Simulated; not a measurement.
# Li: from a guess to a relaxed structure, part 2 of 3

Where does this trial cell of Li go when cell and atoms are let free?

DFT PBE, scalar-relativistic, plane waves, PAW. Earlier steps stand in the parts before.

## 3. A loose first relaxation

input.yaml reads:

```yaml
crystal:
  lattice:
    - [2.3125, 0.0, 0.0]
    - [0.0, 2.3125, 0.0]
    - [0.0, 0.0, 14.0]
  atoms:
    - { symbol: Li, position: [0.5, 0.5, 0.5] }
  periodic: [true, true, false]
basis:
  ecutwfc: 420
kpoints:
  mp_grid: { grid: [8, 8, 1] }
hamiltonian:
  xc: pbe
scf:
  occupations: { method: gaussian, width: 0.1 }
  lower_state_search: "off"
output:
  forces: true
  stress: true
  eigenvalues: true
relax:
  adjacent_minimum: "off"
  f_tol: 0.04
  max_steps: 70
  cell: { stress_2d_tol: 0.16 }
```

Launch:

```
$ dft run input.yaml --threads 1 --pin off --max-ram 2048MiB --backend cpu --events-out ev --progress --plain --runs-dir out
```

The program printed:

```text
Warning: crystal.periodic: the lattice vector that does not repeat stood 0.000° off the slab's normal, 14.000 Å along it as the deck builds it. The run solves the slab on a vector along the normal, 23.800 Å long, with every atom where it was (on the deck's vector they left 14.00 Å outside them, and the widest stretch free of ions among them is 0.00 Å). A fractional position that the run reports is one of the run's cell, which starts as this one, and not of the deck's: it goes into a deck with that cell's vectors. The slab on that cell runs as it stands in a deck that lists each atom with its symbol and moment, types crystal.periodic and leaves out crystal.checkpoint, crystal.saddle_side, crystal.structure_sha256, crystal.space_group, crystal.setting, crystal.reduce_to_primitive, crystal.supercell, crystal.defects and each atom's wyckoff. Where those keys changed the vectors of the plane, lay the indices of each lattice_plane and lattice_line anew on these rows. Along the normal they count this vector already. An outside_sphere can name other atoms there (type this run's as sites). In the order of the run's atom list the slab is: crystal.lattice: [[2.3125, 0.0, 0.0], [0.0, 2.3125, 0.0], [0.0, 0.0, 23.8]]; position: [0.5, 0.5, 0.2941176470588235];
Warning: RAYON_NUM_THREADS=1 ignored (pool sized by the plan → 1); use --threads N
crystal.periodic: the lattice vector that does not repeat stood 0.000° off the slab's normal, 14.000 Å along it as the deck builds it. The run solves the slab on a vector along the normal, 23.800 Å long, with every atom where it was (on the deck's vector they left 14.00 Å outside them, and the widest stretch free of ions among them is 0.00 Å). A fractional position that the run reports is one of the run's cell, which starts as this one, and not of the deck's: it goes into a deck with that cell's vectors. The slab on that cell runs as it stands in a deck that lists each atom with its symbol and moment, types crystal.periodic and leaves out crystal.checkpoint, crystal.saddle_side, crystal.structure_sha256, crystal.space_group, crystal.setting, crystal.reduce_to_primitive, crystal.supercell, crystal.defects and each atom's wyckoff. Where those keys changed the vectors of the plane, lay the indices of each lattice_plane and lattice_line anew on these rows. Along the normal they count this vector already. An outside_sphere can name other atoms there (type this run's as sites). In the order of the run's atom list the slab is: crystal.lattice: [[2.3125, 0.0, 0.0], [0.0, 2.3125, 0.0], [0.0, 0.0, 23.8]]; position: [0.5, 0.5, 0.2941176470588235];
Engine: dft, aarch64-unknown-linux-gnu
Pseudopotentials: kind: paw
Pseudopotential: Li, paw, valence charge 3, recommended cutoff 420 eV (normal), Li.paw
Functional definition: PBE
  parameter kappa = 0.804
  parameter beta = 0.06672455060314922
  exchange = pbe_x(kappa = kappa, mu = beta*pi^2/3)
  correlation = pbe_c(beta = beta)
Crystal: 1 atoms, lattice volume = 127.274 Å³
Basis set: ecut = 420 eV, 2499 PW (Γ), exchange–correlation on 32×32×320 points (8 copies of the dense FFT grid, shifted against one another)
Bands: 6, of which v1, the nominal top of the filled ones, is band 2 counted from 1 (1 counted from 0)
Symmetry: 16 space group operations
Space group: P4/mmm (ITA 123), of the structure as read, at distance tolerance 5.0e-5 Å
k-points: 15 of 64
Non-local potential: Li, projectors of the file, l = 0: 3, l = 1: 2, l = 2: 1
PAW form: soft (Blöchl's): semilocal exchange-correlation on the pseudo side does not see the compensation charge
PAW one-centre angular grid: Li, 110 points (default); XC on 64 Gauss nodes
Initial density: superposition of atomic densities (neutral atoms: chi_scale 0, normalization atom), corrected by the library's trained network
Initial wavefunctions: pseudopotential atomic-orbital guess
Functional: x = pbe(κ = 0.804, μ = 0.2195149727645171), c = pbe(β = 0.06672455060314922)
SCF iter   1: F=—  HF=-203.748519 eV  |F-HF|=—  |Δ(HF+E_count)|=         —  Δρ=1.07e-3  dr2=4.04e-3  ethr=1.77e-3  ⟨swp⟩=6.3  Hψ=898  notcnv=0
preconditioner: auto → LDOS  [insulator: Δε(μ)=0.214 eV  Ē_g=6.947 eV  σ=0.100 eV  W_gap=0.77  n_scr=10 (ndim 8)  ℏωp=3.3 eV  f_vac=0.724  D(μ)=1.34/eV (n_scr^D=10)  ε∞_Penn≈1.2  β→1.0]
SCF iter   2: F=—  HF=-203.749326 eV  |F-HF|=—  |Δ(HF+E_count)|=   8.07e-4  Δρ=6.06e-4  dr2=1.09e-3  ethr=1.35e-4  ⟨swp⟩=2.3  Hψ=266  notcnv=0  defer=5
SCF iter   3: F=—  HF=-203.749976 eV  |F-HF|=—  |Δ(HF+E_count)|=   6.50e-4  Δρ=2.14e-4  dr2=1.28e-4  ethr=3.63e-5  ⟨swp⟩=1.7  Hψ=117  notcnv=0  defer=5
SCF iter   4: F=—  HF=-203.750048 eV  |F-HF|=—  |Δ(HF+E_count)|=   7.22e-5  Δρ=4.50e-5  dr2=1.95e-6  ethr=4.25e-6  ⟨swp⟩=1.5  Hψ=93  notcnv=0  defer=5
SCF iter   5: F=—  HF=-203.750071 eV  |F-HF|=—  |Δ(HF+E_count)|=   2.27e-5  Δρ=1.41e-5  dr2=1.30e-7  ethr=6.51e-8  ⟨swp⟩=2.3  Hψ=107  notcnv=0  defer=5
iter 6 did not close the SCF: its close was put off until two iterations running show no level that it waits for move by more than its bar (scf_convergence_deferred on its scf_iter line)
SCF iter   6: F=-203.750072 eV  HF=-203.750072 eV  |F-HF|=5.23e-8  |Δ(HF+E_count)|=   4.30e-7  Δρ=5.42e-6  dr2=2.44e-8  ethr=3.33e-9  ⟨swp⟩=8.4  Hψ=559  notcnv=0
iter 7 did not close the SCF: its close was put off until two iterations running show no level that it waits for move by more than its bar (scf_convergence_deferred on its scf_iter line)
SCF iter   7: F=-203.750072 eV  HF=-203.750072 eV  |F-HF|=5.85e-9  |Δ(HF+E_count)|=   4.86e-8  Δρ=1.17e-6  dr2=1.13e-9  ethr=8.14e-10  ⟨swp⟩=3.5  Hψ=404  notcnv=0
SCF iter   8: F=-203.750072 eV  HF=-203.750072 eV  |F-HF|=1.38e-9  |Δ(HF+E_count)|=   4.70e-9  Δρ=2.50e-7  dr2=3.82e-11  ethr=3.76e-11  ⟨swp⟩=2.0  Hψ=317  notcnv=0
SCF 1 converged in 8 iterations: F = -203.750072 eV  dr2 = 3.82e-11
relax step   1: F+E_penalty+E_count = -203.75007158 eV  Δ(F+E_penalty+E_count) = +0.000e0 eV  max|allowed force component| = 0.000e0 eV/Å  Δτ_max = 0.0000 Å  P = +5.498 N/m  Ω = 127.274 Å³  fix = [c, alpha, beta]  reactions: c +0.000 N/m  (8 SCF iters, dr2 threshold 1.00e-7 eV, accepted)
Crystal: 1 atoms, lattice volume = 139.986 Å³
Basis set: ecut = 420 eV, 2679 PW (Γ), exchange–correlation on 32×32×320 points (8 copies of the dense FFT grid, shifted against one another)
Initial density: handed on by an earlier stage of this run
Initial wavefunctions: those handed on with the density
iter 1 solved again at ethr=1.99e-4 eV; its pass at ethr=3.10e-3 eV (dr2=5.98e-3 eV) is discarded
SCF iter   1: F=—  HF=-203.901960 eV  |F-HF|=—  |Δ(HF+E_count)|=         —  Δρ=1.01e-3  dr2=5.99e-3  ethr=1.99e-4  ⟨swp⟩=1.3  Hψ=962  notcnv=0
preconditioner: auto → LDOS  [insulator: Δε(μ)=0.207 eV  Ē_g=6.540 eV  σ=0.100 eV  W_gap=0.74  n_scr=10 (ndim 8)  ℏωp=3.1 eV  f_vac=0.758  D(μ)=1.15/eV (n_scr^D=8)  ε∞_Penn≈1.2  β→1.0]
SCF iter   2: F=—  HF=-203.899841 eV  |F-HF|=—  |Δ(HF+E_count)|=   2.12e-3  Δρ=6.27e-4  dr2=1.57e-3  ethr=1.99e-4  ⟨swp⟩=2.0  Hψ=123  notcnv=0
SCF iter   3: F=—  HF=-203.899910 eV  |F-HF|=—  |Δ(HF+E_count)|=   6.89e-5  Δρ=1.98e-4  dr2=6.78e-5  ethr=5.23e-5  ⟨swp⟩=2.1  Hψ=116  notcnv=0
SCF iter   4: F=—  HF=-203.899991 eV  |F-HF|=—  |Δ(HF+E_count)|=   8.07e-5  Δρ=5.35e-5  dr2=2.60e-6  ethr=2.26e-6  ⟨swp⟩=1.7  Hψ=101  notcnv=0
SCF iter   5: F=—  HF=-203.899996 eV  |F-HF|=—  |Δ(HF+E_count)|=   5.94e-6  Δρ=1.82e-5  dr2=2.80e-7  ethr=8.66e-8  ⟨swp⟩=2.3  Hψ=114  notcnv=0
SCF iter   6: F=-203.899997 eV  HF=-203.899997 eV  |F-HF|=6.19e-8  |Δ(HF+E_count)|=   8.28e-7  Δρ=3.88e-6  dr2=1.42e-8  ethr=3.33e-9  ⟨swp⟩=7.4  Hψ=553  notcnv=0
SCF 2 converged in 6 iterations: F = -203.899997 eV  dr2 = 1.42e-8
relax step   2: F+E_penalty+E_count = -203.89999737 eV  Δ(F+E_penalty+E_count) = -1.499e-1 eV  max|allowed force component| = 0.000e0 eV/Å  Δτ_max = 0.0000 Å  P = +3.616 N/m  Ω = 139.986 Å³  energy of the carried Pulay correction = -2.415e-5 eV  fix = [c, alpha, beta]  reactions: c +0.000 N/m  (6 SCF iters, dr2 threshold 1.00e-7 eV, accepted)
Crystal: 1 atoms, lattice volume = 153.303 Å³
Basis set: ecut = 420 eV, 2983 PW (Γ), exchange–correlation on 32×32×320 points (8 copies of the dense FFT grid, shifted against one another)
iter 1 solved again at ethr=8.67e-5 eV; its pass at ethr=3.10e-3 eV (dr2=2.60e-3 eV) is discarded
SCF iter   1: F=—  HF=-204.003108 eV  |F-HF|=—  |Δ(HF+E_count)|=         —  Δρ=6.53e-4  dr2=2.61e-3  ethr=8.67e-5  ⟨swp⟩=2.3  Hψ=998  notcnv=0
preconditioner: auto → LDOS  [insulator: Δε(μ)=0.265 eV  Ē_g=6.225 eV  σ=0.100 eV  W_gap=0.60  n_scr=10 (ndim 8)  ℏωp=3.0 eV  f_vac=0.756  D(μ)=1.45/eV (n_scr^D=8)  ε∞_Penn≈1.2  β→1.0]
SCF iter   2: F=—  HF=-204.002270 eV  |F-HF|=—  |Δ(HF+E_count)|=   8.38e-4  Δρ=4.21e-4  dr2=8.55e-4  ethr=8.67e-5  ⟨swp⟩=1.7  Hψ=102  notcnv=0
SCF iter   3: F=—  HF=-204.002330 eV  |F-HF|=—  |Δ(HF+E_count)|=   5.95e-5  Δρ=1.15e-4  dr2=3.43e-5  ethr=2.85e-5  ⟨swp⟩=1.6  Hψ=100  notcnv=0
SCF iter   4: F=—  HF=-204.002339 eV  |F-HF|=—  |Δ(HF+E_count)|=   9.44e-6  Δρ=2.94e-5  dr2=6.43e-7  ethr=1.14e-6  ⟨swp⟩=1.9  Hψ=104  notcnv=0
SCF iter   5: F=—  HF=-204.002341 eV  |F-HF|=—  |Δ(HF+E_count)|=   2.13e-6  Δρ=1.18e-5  dr2=1.12e-7  ethr=3.33e-9  ⟨swp⟩=8.5  Hψ=581  notcnv=0
SCF iter   6: F=-204.002342 eV  HF=-204.002342 eV  |F-HF|=2.26e-8  |Δ(HF+E_count)|=   3.33e-7  Δρ=2.30e-6  dr2=7.39e-9  ethr=3.33e-9  ⟨swp⟩=5.3  Hψ=470  notcnv=0
SCF 3 converged in 6 iterations: F = -204.002342 eV  dr2 = 7.39e-9
relax step   3: F+E_penalty+E_count = -204.00234166 eV  Δ(F+E_penalty+E_count) = -1.023e-1 eV  max|allowed force component| = 0.000e0 eV/Å  Δτ_max = 0.0000 Å  P = +2.328 N/m  Ω = 153.303 Å³  energy of the carried Pulay correction = -4.712e-5 eV  fix = [c, alpha, beta]  reactions: c +0.000 N/m  (6 SCF iters, dr2 threshold 1.00e-7 eV, accepted)
Crystal: 1 atoms, lattice volume = 167.224 Å³
Basis set: ecut = 420 eV, 3283 PW (Γ), exchange–correlation on 32×32×320 points (8 copies of the dense FFT grid, shifted against one another)
iter 1 solved again at ethr=1.09e-4 eV; its pass at ethr=3.10e-3 eV (dr2=3.28e-3 eV) is discarded
SCF iter   1: F=—  HF=-204.069212 eV  |F-HF|=—  |Δ(HF+E_count)|=         —  Δρ=6.70e-4  dr2=3.28e-3  ethr=1.09e-4  ⟨swp⟩=1.5  Hψ=1034  notcnv=0
preconditioner: auto → LDOS  [insulator: Δε(μ)=0.284 eV  Ē_g=5.898 eV  σ=0.100 eV  W_gap=0.63  n_scr=10 (ndim 8)  ℏωp=2.9 eV  f_vac=0.757  D(μ)=1.36/eV (n_scr^D=8)  ε∞_Penn≈1.2  β→1.0]
SCF iter   2: F=—  HF=-204.068134 eV  |F-HF|=—  |Δ(HF+E_count)|=   1.08e-3  Δρ=4.35e-4  dr2=1.05e-3  ethr=1.09e-4  ⟨swp⟩=1.3  Hψ=95  notcnv=0
SCF iter   3: F=—  HF=-204.068143 eV  |F-HF|=—  |Δ(HF+E_count)|=   9.38e-6  Δρ=1.43e-4  dr2=5.73e-5  ethr=3.50e-5  ⟨swp⟩=1.4  Hψ=96  notcnv=0
SCF iter   4: F=—  HF=-204.068134 eV  |F-HF|=—  |Δ(HF+E_count)|=   9.33e-6  Δρ=4.40e-5  dr2=2.30e-6  ethr=1.91e-6  ⟨swp⟩=2.3  Hψ=112  notcnv=0
SCF iter   5: F=—  HF=-204.068139 eV  |F-HF|=—  |Δ(HF+E_count)|=   5.24e-6  Δρ=1.57e-5  dr2=2.83e-7  ethr=7.67e-8  ⟨swp⟩=2.2  Hψ=110  notcnv=0
iter 6 did not close the SCF: its close was put off until two iterations running show no level that it waits for move by more than its bar (scf_convergence_deferred on its scf_iter line)
SCF iter   6: F=-204.068140 eV  HF=-204.068140 eV  |F-HF|=5.71e-8  |Δ(HF+E_count)|=   1.01e-6  Δρ=2.83e-6  dr2=1.17e-8  ethr=3.33e-9  ⟨swp⟩=7.6  Hψ=576  notcnv=0
SCF iter   7: F=-204.068140 eV  HF=-204.068140 eV  |F-HF|=3.69e-9  |Δ(HF+E_count)|=   5.54e-8  Δρ=9.73e-7  dr2=1.27e-9  ethr=3.91e-10  ⟨swp⟩=2.8  Hψ=379  notcnv=0
SCF 4 converged in 7 iterations: F = -204.068140 eV  dr2 = 1.27e-9
relax step   4: F+E_penalty+E_count = -204.06814011 eV  Δ(F+E_penalty+E_count) = -6.580e-2 eV  max|allowed force component| = 0.000e0 eV/Å  Δτ_max = 0.0000 Å  P = +1.322 N/m  Ω = 167.224 Å³  energy of the carried Pulay correction = -6.894e-5 eV  fix = [c, alpha, beta]  reactions: c +0.000 N/m  (7 SCF iters, dr2 threshold 1.00e-7 eV, accepted)
Crystal: 1 atoms, lattice volume = 182.131 Å³
Basis set: ecut = 420 eV, 3611 PW (Γ), exchange–correlation on 32×32×320 points (8 copies of the dense FFT grid, shifted against one another)
iter 1 solved again at ethr=1.23e-4 eV; its pass at ethr=3.10e-3 eV (dr2=3.69e-3 eV) is discarded
SCF iter   1: F=—  HF=-204.104707 eV  |F-HF|=—  |Δ(HF+E_count)|=         —  Δρ=6.51e-4  dr2=3.68e-3  ethr=1.23e-4  ⟨swp⟩=1.0  Hψ=1053  notcnv=0
preconditioner: auto → LDOS  [insulator: Δε(μ)=0.261 eV  Ē_g=5.619 eV  σ=0.100 eV  W_gap=0.62  n_scr=10 (ndim 8)  ℏωp=2.8 eV  f_vac=0.755  D(μ)=1.34/eV (n_scr^D=8)  ε∞_Penn≈1.2  β→1.0]
SCF iter   2: F=—  HF=-204.103546 eV  |F-HF|=—  |Δ(HF+E_count)|=   1.16e-3  Δρ=4.18e-4  dr2=1.16e-3  ethr=1.23e-4  ⟨swp⟩=1.0  Hψ=90  notcnv=0
SCF iter   3: F=—  HF=-204.103563 eV  |F-HF|=—  |Δ(HF+E_count)|=   1.78e-5  Δρ=1.35e-4  dr2=5.81e-5  ethr=3.87e-5  ⟨swp⟩=1.1  Hψ=92  notcnv=0
SCF iter   4: F=—  HF=-204.103542 eV  |F-HF|=—  |Δ(HF+E_count)|=   2.18e-5  Δρ=4.33e-5  dr2=2.44e-6  ethr=1.94e-6  ⟨swp⟩=2.3  Hψ=113  notcnv=0
SCF iter   5: F=—  HF=-204.103547 eV  |F-HF|=—  |Δ(HF+E_count)|=   5.45e-6  Δρ=1.44e-5  dr2=2.77e-7  ethr=8.13e-8  ⟨swp⟩=2.5  Hψ=113  notcnv=0
iter 6 did not close the SCF: its close was put off until two iterations running show no level that it waits for move by more than its bar (scf_convergence_deferred on its scf_iter line)
SCF iter   6: F=-204.103548 eV  HF=-204.103548 eV  |F-HF|=4.66e-8  |Δ(HF+E_count)|=   8.52e-7  Δρ=2.65e-6  dr2=1.13e-8  ethr=3.33e-9  ⟨swp⟩=7.9  Hψ=572  notcnv=0
iter 7 did not close the SCF: its close was put off until two iterations running show no level that it waits for move by more than its bar (scf_convergence_deferred on its scf_iter line)
SCF iter   7: F=-204.103548 eV  HF=-204.103548 eV  |F-HF|=3.02e-9  |Δ(HF+E_count)|=   4.58e-8  Δρ=8.29e-7  dr2=1.16e-9  ethr=3.78e-10  ⟨swp⟩=2.8  Hψ=373  notcnv=0
SCF iter   8: F=-204.103548 eV  HF=-204.103548 eV  |F-HF|=9.25e-10  |Δ(HF+E_count)|=   2.24e-9  Δρ=1.97e-7  dr2=4.86e-11  ethr=3.87e-11  ⟨swp⟩=2.0  Hψ=250  notcnv=0
SCF 5 converged in 8 iterations: F = -204.103548 eV  dr2 = 4.86e-11
relax step   5: F+E_penalty+E_count = -204.10354795 eV  Δ(F+E_penalty+E_count) = -3.541e-2 eV  max|allowed force component| = 0.000e0 eV/Å  Δτ_max = 0.0000 Å  P = +0.534 N/m  Ω = 182.131 Å³  energy of the carried Pulay correction = -9.018e-5 eV  fix = [c, alpha, beta]  reactions: c +0.000 N/m  (8 SCF iters, dr2 threshold 1.00e-7 eV, accepted)
Crystal: 1 atoms, lattice volume = 194.034 Å³
Basis set: ecut = 420 eV, 3811 PW (Γ), exchange–correlation on 32×32×320 points (8 copies of the dense FFT grid, shifted against one another)
iter 1 solved again at ethr=5.84e-5 eV; its pass at ethr=3.10e-3 eV (dr2=1.75e-3 eV) is discarded
SCF iter   1: F=—  HF=-204.113063 eV  |F-HF|=—  |Δ(HF+E_count)|=         —  Δρ=4.27e-4  dr2=1.76e-3  ethr=5.84e-5  ⟨swp⟩=2.1  Hψ=1025  notcnv=0
preconditioner: auto → LDOS  [insulator: Δε(μ)=0.245 eV  Ē_g=5.446 eV  σ=0.100 eV  W_gap=0.62  n_scr=10 (ndim 8)  ℏωp=2.7 eV  f_vac=0.750  D(μ)=1.35/eV (n_scr^D=8)  ε∞_Penn≈1.2  β→1.0]
SCF iter   2: F=—  HF=-204.112512 eV  |F-HF|=—  |Δ(HF+E_count)|=   5.51e-4  Δρ=2.68e-4  dr2=5.44e-4  ethr=5.84e-5  ⟨swp⟩=1.0  Hψ=90  notcnv=0
SCF iter   3: F=—  HF=-204.112523 eV  |F-HF|=—  |Δ(HF+E_count)|=   1.06e-5  Δρ=8.39e-5  dr2=2.67e-5  ethr=1.81e-5  ⟨swp⟩=1.3  Hψ=95  notcnv=0
SCF iter   4: F=—  HF=-204.112505 eV  |F-HF|=—  |Δ(HF+E_count)|=   1.80e-5  Δρ=2.51e-5  dr2=9.32e-7  ethr=8.92e-7  ⟨swp⟩=2.3  Hψ=113  notcnv=0
SCF iter   5: F=—  HF=-204.112507 eV  |F-HF|=—  |Δ(HF+E_count)|=   2.00e-6  Δρ=8.14e-6  dr2=1.01e-7  ethr=3.33e-9  ⟨swp⟩=8.6  Hψ=596  notcnv=0
iter 6 did not close the SCF: its close was put off until two iterations running show no level that it waits for move by more than its bar (scf_convergence_deferred on its scf_iter line)
SCF iter   6: F=-204.112507 eV  HF=-204.112507 eV  |F-HF|=1.76e-8  |Δ(HF+E_count)|=   2.96e-7  Δρ=1.57e-6  dr2=4.67e-9  ethr=3.33e-9  ⟨swp⟩=5.7  Hψ=486  notcnv=0
SCF iter   7: F=-204.112507 eV  HF=-204.112507 eV  |F-HF|=1.41e-9  |Δ(HF+E_count)|=   1.70e-8  Δρ=4.98e-7  dr2=4.72e-10  ethr=1.56e-10  ⟨swp⟩=2.3  Hψ=310  notcnv=0
SCF 6 converged in 7 iterations: F = -204.112507 eV  dr2 = 4.72e-10
relax step   6: F+E_penalty+E_count = -204.11250728 eV  Δ(F+E_penalty+E_count) = -8.959e-3 eV  max|allowed force component| = 0.000e0 eV/Å  Δτ_max = 0.0000 Å  P = +0.059 N/m  Ω = 194.034 Å³  energy of the carried Pulay correction = -1.058e-4 eV  fix = [c, alpha, beta]  reactions: c +0.000 N/m  (7 SCF iters, dr2 threshold 1.00e-7 eV, accepted)
Basis set: ecut = 420 eV, 3811 PW (Γ), exchange–correlation on 40×40×320 points (8 copies of the dense FFT grid, shifted against one another)
Initial wavefunctions: pseudopotential atomic-orbital guess (no wavefunctions were taken with the density)
iter 1 solved again at ethr=3.02e-7 eV; its pass at ethr=3.10e-3 eV (dr2=9.06e-6 eV) is discarded
SCF iter   1: F=—  HF=-204.112770 eV  |F-HF|=—  |Δ(HF+E_count)|=         —  Δρ=3.36e-4  dr2=9.56e-6  ethr=3.02e-7  ⟨swp⟩=3.1  Hψ=1126  notcnv=0
preconditioner: auto → LDOS  [insulator: Δε(μ)=0.245 eV  Ē_g=5.459 eV  σ=0.100 eV  W_gap=0.62  n_scr=10 (ndim 8)  ℏωp=2.7 eV  f_vac=0.743  D(μ)=1.35/eV (n_scr^D=8)  ε∞_Penn≈1.2  β→1.0]
SCF iter   2: F=—  HF=-204.116682 eV  |F-HF|=—  |Δ(HF+E_count)|=   3.91e-3  Δρ=1.79e-5  dr2=6.44e-7  ethr=3.02e-7  ⟨swp⟩=2.5  Hψ=177  notcnv=0
SCF iter   3: F=—  HF=-204.116681 eV  |F-HF|=—  |Δ(HF+E_count)|=   1.69e-6  Δρ=5.85e-6  dr2=9.05e-8  ethr=2.15e-8  ⟨swp⟩=2.0  Hψ=113  notcnv=0
SCF iter   4: F=—  HF=-204.116681 eV  |F-HF|=—  |Δ(HF+E_count)|=   8.94e-7  Δρ=2.20e-6  dr2=1.86e-8  ethr=3.02e-9  ⟨swp⟩=1.5  Hψ=98  notcnv=0
SCF iter   5: F=—  HF=-204.116681 eV  |F-HF|=—  |Δ(HF+E_count)|=   3.81e-8  Δρ=8.36e-7  dr2=3.14e-9  ethr=6.21e-10  ⟨swp⟩=1.5  Hψ=98  notcnv=0
SCF iter   6: F=-204.116681 eV  HF=-204.116681 eV  |F-HF|=3.73e-10  |Δ(HF+E_count)|=   4.94e-9  Δρ=1.39e-7  dr2=9.19e-11  ethr=3.41e-12  ⟨swp⟩=4.6  Hψ=473  notcnv=0
SCF 7 converged in 6 iterations: F = -204.116681 eV  dr2 = 9.19e-11
relax step   7: F+E_penalty+E_count = -204.11668146 eV  Δ(F+E_penalty+E_count) = -4.174e-3 eV  max|allowed force component| = 0.000e0 eV/Å  Δτ_max = 0.0000 Å  P = +0.158 N/m  Ω = 194.034 Å³  fix = [c, alpha, beta]  reactions: c +0.000 N/m  stress off target by 1.58e-1 N/m on what of the cell is left free  SCF on the basis re-selected at this cell (its energy is not comparable with the rows above)  (6 SCF iters)
basis re-selected at this cell: Δ(F+E_penalty+E_count) = -4.174e-3 eV, ΔP = +0.099 N/m vs the last step (what re-selecting the basis moved, of the pressure what is left beyond the Pulay correction that the steps carried, after the strain that the cell walked since its last selection, with what the two solves' SCF thresholds leave and, on support functions, any second-order correction that the steps lacked; it is no measure of the basis error at this ecutwfc). The dense FFT grid was sized anew with the basis: this SCF ran on 20×20×160 points, the steps before it on 16×16×160, so part of this shift can come from that change (see relax.cell in the input reference). This SCF's stress stands 1.58e-1 N/m from its target on what of the cell is left free (relax.cell.stress_2d_tol is 1.60e-1 N/m) and its largest allowed force component is 0.00e0 eV/Å (relax.f_tol is 4.00e-2 eV/Å): within both
SCF converged after 6 iterations
Free energy (F): -204.116681 eV
Harris-Foulkes:  -204.116681 eV  (|F-HF|=3.73e-10)
Internal energy: -204.109950 eV  (E = F + TS)
E sigma→0 (E₀):  -204.113316 eV
Entropy (-TS):   -0.006732 eV (-6.732 meV/atom)
Fermi energy:    -3.403762 eV
--- Per-component energies (eV) ---
  E_band       = -105.576352
  E_kinetic    = 20.617292
  E_local      = -671.115490  (includes V_loc(G=0)·N_el)
  E_nonlocal   = -33.250894
  E_hartree    = 301.425121
  E_xc         = -9.425162
  E_vxc        = -12.105796  (∫ρ·V_xc dr)
  E_paw        = -20.986552  (= ΣΔE_a)
  E_vpaw       = -12.571873  (= ΣTr[D̂ρ^β])
  E_aug_tail   = 0.000017  (compensation charges beyond the density's cutoff)
  E_ewald      = 208.625718
  E_smearing   = -0.006732  (= −TS)
  E_closure    = 0.000000  (closes the sum)
  Σ components = -204.116681   (vs F -204.116681, Δ=0.00e0)
--- Forces (eV/Å), atoms counted from 1 ---
  atom   1  Li     0.00000000     0.00000000     0.00000000
  max |Σ_I F_I| component: 5.52e-30 eV/Å
--- 2D stress c σ (N/m, compression-positive) ---
        0.157964       0.000000       0.000000
        0.000000       0.157964       0.000000
        0.000000       0.000000       0.000000
  P = ½ c Tr σ = 0.1580 N/m
--- Band table (eV; the first three rows and the last of 15) ---
  k-point 0: bands = ["-50.6348", "-5.4147", "-2.9638", "-0.3927 (-0.4011°)", "0.0695", "0.7174"]
  k-point 1: bands = ["-50.6329", "-5.2004", "-2.6793", "-0.1200 (-0.1277°)", "0.3568", "0.9953"]
  k-point 2: bands = ["-50.6284", "-4.5738", "-1.8286", "0.6698 (0.6646°)", "1.2178", "1.7941"]
  k-point 14: bands = ["-50.6100", "0.5469", "0.5469", "2.9737", "4.7543", "5.4639"]
  ° read free of the cell's end (the report's vacuum.weakly_bound_levels)
--- Relaxed structure (6 steps of the walk, 6 accepted, 1 SCFs on fresh bases) ---
  F+E_penalty+E_count = -204.11668146 eV   max|allowed force component| = 0.000e0 eV/Å   (the final SCF, on the basis selected at the relaxed cell)
  cell:  # Å, volume = 194.0344 Å³
    - [2.8552943088301084, 0.0, 0.0]
    - [0.0, 2.8552943088301084, 0.0]
    - [0.0, 0.0, 23.8]
  atoms:
    - { symbol: Li, position: [0.5, 0.5, 0.2941176470588235] }
```

It took 8.6 s on 1 thread of Arm Neoverse V1, shared host; peak memory 0.32 GiB.

The steps of the relaxation:

| step | energy from step 1 (eV/cell) | largest force component (eV/Å) | area (Å²) |
| --- | --- | --- | --- |
| 1 | 0.0000 | 0.0000 | 5.348 |
| 2 | -0.1499 | 0.0000 | 5.882 |
| 3 | -0.2523 | 0.0000 | 6.441 |
| 4 | -0.3181 | 0.0000 | 7.026 |
| 5 | -0.3535 | 0.0000 | 7.653 |
| 6 | -0.3624 | 0.0000 | 8.153 |
| 7 | -0.3666 | 0.0000 | 8.153 |

Step 1 is the start. The plane-wave basis is chosen anew at step 7, where the geometry repeats and the energy can jump. The program itself set the box along c to 23.8 Å, to cut off the images.

|  | before | after |
| --- | --- | --- |
| a (Å) | 2.312 | 2.855 |
| b (Å) | 2.312 | 2.855 |
| γ (°) | 90.0 | 90.0 |
| area (Å²/atom) | 5.35 | 8.15 |
| thickness between outermost nuclei (Å) | 0.00 | 0.00 |
| shortest distance (Å) | 2.312 | 2.855 |
| layer group | p4/mmm (No. 61) | p4/mmm (No. 61) |

(Part 2 of 3 ends here.)
